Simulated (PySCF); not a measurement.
# H₂Rh radical: EPR parameters

What do calculations give for the EPR parameters of H₂Rh radical (`[RhH2]`)?

Programs: PySCF 2.14.0, with routines of our own; each step states its level. All values are computed. Atoms count from 0.

### Step 1. The starting structure

3 atoms, charge 0, multiplicity 2; geometry from: GFN2-xTB.

### Step 2. Geometry optimisation at PBE0-D3(BJ)/def2-SVP

Job settings and geometry (Å):

```
{"job": {"xc": "PBE0", "basis": "def2-SVP", "d3": "d3bj", "grid": 1, "maxiter": 30, "kind": "geom"}, "charge": 0, "multiplicity": 2}
Rh    -0.015125     0.735188    -0.001539
H     -0.982106    -0.394489    -0.009959
H      1.008712    -0.343237    -0.001056
```

On the command line:

```bash
> OMP_NUM_THREADS=1 python heavy_run.py task.json out
```

The driver reads the jobs from task.json and runs them one after another.

Log:

```text
step   0  E = -111.66141251  max force = 0.023849
step   1  E = -111.66249232  max force = 0.002196
step   2  E = -111.66250296  max force = 0.000160
optimisation converged
```

Wall time 4.8 s (1 thread of Arm Neoverse N1, shared host); peak memory 0.25 GiB.

Step by step:

```tsv
step	energy from step 0 (eV)	largest force component (eV/Å)
0	0.0000	1.2264
1	-0.0294	0.1129
2	-0.0297	0.0082
```

Distances of close pairs at the start and the end, largest changes first:

```tsv
bond	before (Å)	after (Å)	change (Å)
Rh0–H2	1.487	1.524	+0.037
Rh0–H1	1.487	1.524	+0.037
```

The next job starts from the end point, and lists it.

```tsv
at the end point	value
point group (found at 0.08 Å tolerance)	C2v
rotational constants (GHz, main isotopes)	251.8, 192.5, 109.1
dipole moment (D)	2.43
⟨S²⟩	0.754
```

### Step 3. EPR parameters: BP86/pcH-1 Rh:dyall-v2z (BP86), spin–orbit

Job settings and geometry (Å):

```
{"job": {"kind": "hepr", "xc": "BP86", "basis": {"default": "pcH-1", "Rh": "dyall-v2z"}, "rel": "so"}, "charge": 0, "multiplicity": 2}
Rh    -0.014066     0.767908    -0.007873
H     -0.982075    -0.409566    -0.016410
H      1.012918    -0.358527    -0.007704
```

With the program's defaults for keys left out, this is: BP86/pcH-1 Rh:dyall-v2z EPR parameters from three collinear SCF solutions, X2C with spin-orbit coupling, screened-nuclear two-electron part, Gaussian nuclei, gas phase.

Log:

```text
spin-free SCF
coarse grid: 13120 points
cycle   1  E = -4782.2322459015  dE =  2.936e+00  |g| = 2.770e+00  |ddm| = 2.262e+00
cycle   2  E = -4778.0600361891  dE =  4.172e+00  |g| = 5.951e+00  |ddm| = 5.265e+00
cycle   3  E = -4783.4742413197  dE = -5.414e+00  |g| = 2.382e+00  |ddm| = 3.308e+00
cycle   4  E = -4785.4536075816  dE = -1.979e+00  |g| = 2.719e-01  |ddm| = 1.750e+00
cycle   5  E = -4785.4532993154  dE =  3.083e-04  |g| = 2.944e-01  |ddm| = 4.720e-01
cycle   6  E = -4785.4936092127  dE = -4.031e-02  |g| = 4.867e-02  |ddm| = 2.296e-01
cycle   7  E = -4785.4945858232  dE = -9.766e-04  |g| = 9.092e-03  |ddm| = 3.589e-02
cycle   8  E = -4785.4946669205  dE = -8.110e-05  |g| = 3.047e-03  |ddm| = 1.595e-02
cycle   9  E = -4785.4946749829  dE = -8.062e-06  |g| = 1.390e-03  |ddm| = 4.913e-03
final grid: 24968 points
cycle  10  E = -4785.4945361576  dE =  4.412e-06  |g| = 4.822e-03  |ddm| = 3.635e-03
cycle  11  E = -4785.4944607609  dE =  7.540e-05  |g| = 1.651e-02  |ddm| = 1.033e-02
cycle  12  E = -4785.4945437819  dE = -8.302e-05  |g| = 4.581e-04  |ddm| = 7.703e-03
cycle  13  E = -4785.4945438860  dE = -1.041e-07  |g| = 9.704e-05  |ddm| = 3.755e-04
cycle  14  E = -4785.4945438918  dE = -5.812e-09  |g| = 4.540e-05  |ddm| = 1.192e-04
converged SCF energy = -4785.4945438918
two-component SCF, magnetisation along principal axis 1
cycle   1  E = -4785.1596527201  dE = -4.785e+03  |FDS-SDF| = 6.325e+01
cycle   2  E = -4785.9103985150  dE = -7.507e-01  |FDS-SDF| = 3.208e-02
cycle   3  E = -4785.9103975015  dE =  1.013e-06  |FDS-SDF| = 6.674e-03
cycle   4  E = -4785.9103735932  dE =  2.391e-05  |FDS-SDF| = 1.273e-02
cycle   5  E = -4785.9104018972  dE = -2.830e-05  |FDS-SDF| = 1.396e-03
cycle   6  E = -4785.9104019988  dE = -1.016e-07  |FDS-SDF| = 3.079e-04
cycle   7  E = -4785.9104020194  dE = -2.068e-08  |FDS-SDF| = 6.161e-05
converged, E = -4785.9104020194
two-component SCF, magnetisation along principal axis 2
cycle   1  E = -4785.1596527201  dE = -4.785e+03  |FDS-SDF| = 6.325e+01
cycle   2  E = -4785.9103907178  dE = -7.507e-01  |FDS-SDF| = 3.209e-02
cycle   3  E = -4785.9103901621  dE =  5.557e-07  |FDS-SDF| = 6.542e-03
cycle   4  E = -4785.9103704498  dE =  1.971e-05  |FDS-SDF| = 1.148e-02
cycle   5  E = -4785.9103939586  dE = -2.351e-05  |FDS-SDF| = 1.501e-03
cycle   6  E = -4785.9103940162  dE = -5.765e-08  |FDS-SDF| = 3.219e-04
cycle   7  E = -4785.9103940385  dE = -2.226e-08  |FDS-SDF| = 5.796e-05
converged, E = -4785.9103940385
two-component SCF, magnetisation along principal axis 3
cycle   1  E = -4785.1596527200  dE = -4.785e+03  |FDS-SDF| = 6.325e+01
cycle   2  E = -4785.9103404412  dE = -7.507e-01  |FDS-SDF| = 3.208e-02
cycle   3  E = -4785.9103402852  dE =  1.560e-07  |FDS-SDF| = 6.436e-03
cycle   4  E = -4785.9103237672  dE =  1.652e-05  |FDS-SDF| = 1.047e-02
cycle   5  E = -4785.9103435695  dE = -1.980e-05  |FDS-SDF| = 1.652e-03
cycle   6  E = -4785.9103436261  dE = -5.660e-08  |FDS-SDF| = 3.158e-04
cycle   7  E = -4785.9103436476  dE = -2.145e-08  |FDS-SDF| = 6.014e-05
converged, E = -4785.9103436476

g tensor 1.99909 2.38836 2.42807   isotropic 2.27184

Hyperfine (MHz)
atom isotope      a_iso        A1        A2        A3
  0  103Rh     -298.18    -300.79    -299.06    -294.69
  1     1H      -37.42     -60.01     -46.10      -6.16
  2     1H      -37.42     -60.01     -46.10      -6.16

Field gradients (au) and densities at the nuclei (bohr^-3)
atom        Vxx        Vyy        Vzz        centre      nuclear mean
  0 Rh    -0.3777    -0.3979     0.7756     119496.328     117140.164
  1 H     -0.0846    -0.0877     0.1723          0.414          0.414
  2 H     -0.0846    -0.0877     0.1723          0.414          0.414
without picture change
  0 Rh                           0.8104                    240445.254
```

Wall time 20 s (1 thread of Arm Neoverse N1, shared host); peak memory 0.4 GiB.

Key values:

```tsv
quantity	value
g(iso)	2.2718
```

Mulliken spin populations:

```tsv
atom	value (e)
Rh0	1.03
H1	-0.01
H2	-0.01
```

### Step 4. EPR parameters: PBE/pcH-1 Rh:dyall-v2z (PBE), spin–orbit

Job settings and geometry (Å):

```
{"job": {"kind": "hepr", "xc": "PBE", "basis": {"default": "pcH-1", "Rh": "dyall-v2z"}, "rel": "so"}, "charge": 0, "multiplicity": 2}
Rh    -0.014066     0.767908    -0.007873
H     -0.982075    -0.409566    -0.016410
H      1.012918    -0.358527    -0.007704
```

With the program's defaults for keys left out, this is: PBE/pcH-1 Rh:dyall-v2z EPR parameters from three collinear SCF solutions, X2C with spin-orbit coupling, screened-nuclear two-electron part, Gaussian nuclei, gas phase.

Log:

```text
spin-free SCF
coarse grid: 13120 points
cycle   1  E = -4780.8936720135  dE =  3.286e+00  |g| = 2.872e+00  |ddm| = 2.374e+00
cycle   2  E = -4776.7648843618  dE =  4.129e+00  |g| = 6.099e+00  |ddm| = 5.541e+00
cycle   3  E = -4782.3401223252  dE = -5.575e+00  |g| = 2.479e+00  |ddm| = 3.506e+00
cycle   4  E = -4784.4647494451  dE = -2.125e+00  |g| = 2.693e-01  |ddm| = 1.839e+00
cycle   5  E = -4784.4586208654  dE =  6.129e-03  |g| = 3.041e-01  |ddm| = 4.884e-01
cycle   6  E = -4784.5029327037  dE = -4.431e-02  |g| = 5.111e-02  |ddm| = 2.416e-01
cycle   7  E = -4784.5040565106  dE = -1.124e-03  |g| = 7.946e-03  |ddm| = 4.163e-02
cycle   8  E = -4784.5041422764  dE = -8.577e-05  |g| = 3.045e-03  |ddm| = 1.738e-02
cycle   9  E = -4784.5041519486  dE = -9.672e-06  |g| = 1.449e-03  |ddm| = 5.450e-03
final grid: 24968 points
cycle  10  E = -4784.5042547087  dE =  4.171e-06  |g| = 5.460e-03  |ddm| = 3.798e-03
cycle  11  E = -4784.5041745960  dE =  8.011e-05  |g| = 1.707e-02  |ddm| = 1.075e-02
cycle  12  E = -4784.5042628949  dE = -8.830e-05  |g| = 3.635e-04  |ddm| = 8.303e-03
cycle  13  E = -4784.5042628485  dE =  4.644e-08  |g| = 4.132e-04  |ddm| = 4.452e-04
cycle  14  E = -4784.5042629301  dE = -8.159e-08  |g| = 4.540e-05  |ddm| = 2.636e-04
cycle  15  E = -4784.5042629313  dE = -1.210e-09  |g| = 2.274e-05  |ddm| = 5.457e-05
converged SCF energy = -4784.5042629313
two-component SCF, magnetisation along principal axis 1
cycle   1  E = -4784.1695336548  dE = -4.784e+03  |FDS-SDF| = 6.323e+01
cycle   2  E = -4784.9198343772  dE = -7.503e-01  |FDS-SDF| = 3.214e-02
cycle   3  E = -4784.9198340990  dE =  2.783e-07  |FDS-SDF| = 6.522e-03
cycle   4  E = -4784.9198153097  dE =  1.879e-05  |FDS-SDF| = 1.124e-02
cycle   5  E = -4784.9198377662  dE = -2.246e-05  |FDS-SDF| = 1.503e-03
cycle   6  E = -4784.9198378126  dE = -4.643e-08  |FDS-SDF| = 2.926e-04
cycle   7  E = -4784.9198378315  dE = -1.889e-08  |FDS-SDF| = 6.333e-05
converged, E = -4784.9198378315
two-component SCF, magnetisation along principal axis 2
cycle   1  E = -4784.1695336548  dE = -4.784e+03  |FDS-SDF| = 6.323e+01
cycle   2  E = -4784.9198250523  dE = -7.503e-01  |FDS-SDF| = 3.215e-02
cycle   3  E = -4784.9198252684  dE = -2.160e-07  |FDS-SDF| = 6.405e-03
cycle   4  E = -4784.9198110812  dE =  1.419e-05  |FDS-SDF| = 9.683e-03
cycle   5  E = -4784.9198281653  dE = -1.708e-05  |FDS-SDF| = 1.874e-03
cycle   6  E = -4784.9198282683  dE = -1.030e-07  |FDS-SDF| = 3.088e-04
cycle   7  E = -4784.9198282890  dE = -2.065e-08  |FDS-SDF| = 5.873e-05
converged, E = -4784.9198282890
two-component SCF, magnetisation along principal axis 3
cycle   1  E = -4784.1695336548  dE = -4.784e+03  |FDS-SDF| = 6.323e+01
cycle   2  E = -4784.9197684875  dE = -7.502e-01  |FDS-SDF| = 3.214e-02
cycle   3  E = -4784.9197691114  dE = -6.239e-07  |FDS-SDF| = 6.326e-03
cycle   4  E = -4784.9197582043  dE =  1.091e-05  |FDS-SDF| = 8.458e-03
cycle   5  E = -4784.9197712981  dE = -1.309e-05  |FDS-SDF| = 2.327e-03
cycle   6  E = -4784.9197715884  dE = -2.902e-07  |FDS-SDF| = 3.044e-04
cycle   7  E = -4784.9197716085  dE = -2.010e-08  |FDS-SDF| = 6.143e-05
converged, E = -4784.9197716085

g tensor 1.99885 2.40404 2.44759   isotropic 2.28349

Hyperfine (MHz)
atom isotope      a_iso        A1        A2        A3
  0  103Rh     -290.64    -292.47    -291.77    -287.68
  1     1H      -38.90     -61.79     -47.73      -7.19
  2     1H      -38.91     -61.79     -47.73      -7.20

Field gradients (au) and densities at the nuclei (bohr^-3)
atom        Vxx        Vyy        Vzz        centre      nuclear mean
  0 Rh    -0.3854    -0.3950     0.7804     119334.828     116997.727
  1 H     -0.0844    -0.0877     0.1721          0.412          0.412
  2 H     -0.0844    -0.0877     0.1721          0.412          0.412
without picture change
  0 Rh                           0.8166                    240157.994
```

Run time: 20 s. Hardware: 1 thread of Arm Neoverse N1, shared host; peak memory 0.4 GiB.

Key values:

```tsv
quantity	value
g(iso)	2.2835
```

### Step 5. EPR parameters: B3LYP/pcH-1 Rh:dyall-v2z (B3LYP), spin–orbit

Job settings and geometry (Å):

```
{"job": {"kind": "hepr", "xc": "B3LYP", "basis": {"default": "pcH-1", "Rh": "dyall-v2z"}, "rel": "so"}, "charge": 0, "multiplicity": 2}
Rh    -0.014066     0.767908    -0.007873
H     -0.982075    -0.409566    -0.016410
H      1.012918    -0.358527    -0.007704
```

Level: B3LYP/pcH-1 Rh:dyall-v2z EPR parameters from three collinear SCF solutions, X2C with spin-orbit coupling, screened-nuclear two-electron part, Gaussian nuclei, gas phase.

Log:

```text
spin-free SCF
coarse grid: 13120 points
cycle   1  E = -4783.6542170034  dE =  9.288e-01  |g| = 1.983e+00  |ddm| = 1.745e+00
cycle   2  E = -4780.7004410714  dE =  2.954e+00  |g| = 4.282e+00  |ddm| = 3.343e+00
cycle   3  E = -4784.4846833831  dE = -3.784e+00  |g| = 1.091e+00  |ddm| = 2.013e+00
cycle   4  E = -4784.9259561117  dE = -4.413e-01  |g| = 1.894e-01  |ddm| = 7.675e-01
cycle   5  E = -4784.9413446520  dE = -1.539e-02  |g| = 4.950e-02  |ddm| = 1.427e-01
cycle   6  E = -4784.9425445033  dE = -1.200e-03  |g| = 3.471e-02  |ddm| = 5.385e-02
cycle   7  E = -4784.9433176336  dE = -7.731e-04  |g| = 8.870e-03  |ddm| = 3.173e-02
cycle   8  E = -4784.9435231519  dE = -2.055e-04  |g| = 3.457e-03  |ddm| = 2.431e-02
cycle   9  E = -4784.9435842933  dE = -6.114e-05  |g| = 1.415e-03  |ddm| = 1.628e-02
cycle  10  E = -4784.9435985862  dE = -1.429e-05  |g| = 6.434e-04  |ddm| = 8.751e-03
cycle  11  E = -4784.9436020134  dE = -3.427e-06  |g| = 3.413e-04  |ddm| = 4.663e-03
final grid: 24968 points
cycle  12  E = -4784.9435389750  dE = -1.294e-06  |g| = 6.046e-04  |ddm| = 9.931e-04
cycle  13  E = -4784.9435386601  dE =  3.149e-07  |g| = 1.484e-03  |ddm| = 1.131e-03
cycle  14  E = -4784.9435392660  dE = -6.059e-07  |g| = 1.195e-04  |ddm| = 6.672e-04
cycle  15  E = -4784.9435393579  dE = -9.195e-08  |g| = 7.719e-05  |ddm| = 5.433e-04
cycle  16  E = -4784.9435394105  dE = -5.261e-08  |g| = 5.447e-05  |ddm| = 6.168e-04
cycle  17  E = -4784.9435394177  dE = -7.207e-09  |g| = 2.024e-05  |ddm| = 2.380e-04
converged SCF energy = -4784.9435394177
two-component SCF, magnetisation along principal axis 1
cycle   1  E = -4784.6089354484  dE = -4.785e+03  |FDS-SDF| = 6.321e+01
cycle   2  E = -4785.3583321877  dE = -7.494e-01  |FDS-SDF| = 1.833e-01
cycle   3  E = -4785.3588348196  dE = -5.026e-04  |FDS-SDF| = 1.049e-02
cycle   4  E = -4785.3590210656  dE = -1.862e-04  |FDS-SDF| = 8.903e-03
cycle   5  E = -4785.3590945332  dE = -7.347e-05  |FDS-SDF| = 6.917e-03
cycle   6  E = -4785.3592179119  dE = -1.234e-04  |FDS-SDF| = 5.233e-03
cycle   7  E = -4785.3593513520  dE = -1.334e-04  |FDS-SDF| = 2.352e-03
cycle   8  E = -4785.3593807425  dE = -2.939e-05  |FDS-SDF| = 1.437e-03
cycle   9  E = -4785.3593907745  dE = -1.003e-05  |FDS-SDF| = 7.531e-04
cycle  10  E = -4785.3593932056  dE = -2.431e-06  |FDS-SDF| = 4.008e-04
cycle  11  E = -4785.3593941946  dE = -9.889e-07  |FDS-SDF| = 2.817e-04
cycle  12  E = -4785.3593948584  dE = -6.638e-07  |FDS-SDF| = 1.614e-04
cycle  13  E = -4785.3593950340  dE = -1.756e-07  |FDS-SDF| = 9.741e-05
cycle  14  E = -4785.3593950553  dE = -2.130e-08  |FDS-SDF| = 2.244e-05
converged, E = -4785.3593950553
two-component SCF, magnetisation along principal axis 2
cycle   1  E = -4784.6089354484  dE = -4.785e+03  |FDS-SDF| = 6.321e+01
cycle   2  E = -4785.3583313538  dE = -7.494e-01  |FDS-SDF| = 1.833e-01
cycle   3  E = -4785.3588322434  dE = -5.009e-04  |FDS-SDF| = 1.047e-02
cycle   4  E = -4785.3590160459  dE = -1.838e-04  |FDS-SDF| = 8.882e-03
cycle   5  E = -4785.3590878462  dE = -7.180e-05  |FDS-SDF| = 6.877e-03
cycle   6  E = -4785.3592076261  dE = -1.198e-04  |FDS-SDF| = 5.185e-03
cycle   7  E = -4785.3593323485  dE = -1.247e-04  |FDS-SDF| = 2.199e-03
cycle   8  E = -4785.3593563057  dE = -2.396e-05  |FDS-SDF| = 1.271e-03
cycle   9  E = -4785.3593626977  dE = -6.392e-06  |FDS-SDF| = 5.540e-04
cycle  10  E = -4785.3593634846  dE = -7.869e-07  |FDS-SDF| = 1.441e-04
cycle  11  E = -4785.3593635505  dE = -6.589e-08  |FDS-SDF| = 9.442e-05
cycle  12  E = -4785.3593635844  dE = -3.395e-08  |FDS-SDF| = 6.989e-05
cycle  13  E = -4785.3593636104  dE = -2.597e-08  |FDS-SDF| = 5.499e-05
converged, E = -4785.3593636104
two-component SCF, magnetisation along principal axis 3
cycle   1  E = -4784.6089354485  dE = -4.785e+03  |FDS-SDF| = 6.321e+01
cycle   2  E = -4785.3583207688  dE = -7.494e-01  |FDS-SDF| = 1.832e-01
cycle   3  E = -4785.3588060115  dE = -4.852e-04  |FDS-SDF| = 1.032e-02
cycle   4  E = -4785.3589738597  dE = -1.678e-04  |FDS-SDF| = 8.694e-03
cycle   5  E = -4785.3590372836  dE = -6.342e-05  |FDS-SDF| = 6.651e-03
cycle   6  E = -4785.3591394002  dE = -1.021e-04  |FDS-SDF| = 4.934e-03
cycle   7  E = -4785.3592375812  dE = -9.818e-05  |FDS-SDF| = 1.973e-03
cycle   8  E = -4785.3592550650  dE = -1.748e-05  |FDS-SDF| = 1.147e-03
cycle   9  E = -4785.3592596676  dE = -4.603e-06  |FDS-SDF| = 5.062e-04
cycle  10  E = -4785.3592603192  dE = -6.515e-07  |FDS-SDF| = 1.414e-04
cycle  11  E = -4785.3592603812  dE = -6.200e-08  |FDS-SDF| = 9.293e-05
cycle  12  E = -4785.3592604164  dE = -3.521e-08  |FDS-SDF| = 6.726e-05
cycle  13  E = -4785.3592604396  dE = -2.325e-08  |FDS-SDF| = 4.976e-05
converged, E = -4785.3592604396

g tensor 1.97557 2.68985 2.81636   isotropic 2.49393

Hyperfine (MHz)
atom isotope      a_iso        A1        A2        A3
  0  103Rh     -282.35    -300.79    -287.66    -258.61
  1     1H      -50.80     -79.98     -60.41     -12.01
  2     1H      -50.80     -79.99     -60.41     -12.01

Field gradients (au) and densities at the nuclei (bohr^-3)
atom        Vxx        Vyy        Vzz        centre      nuclear mean
  0 Rh    -0.2591    -0.4840     0.7432     119299.106     116953.007
  1 H     -0.0834    -0.0867     0.1701          0.415          0.415
  2 H     -0.0834    -0.0867     0.1701          0.415          0.415
without picture change
  0 Rh                           0.7999                    240037.706
```

It took 61 s on 1 thread of Arm Neoverse N1, shared host; peak memory 0.61 GiB.

In short:

```tsv
quantity	value
g(iso)	2.4939
```

(Continued in part 2 of 2.)
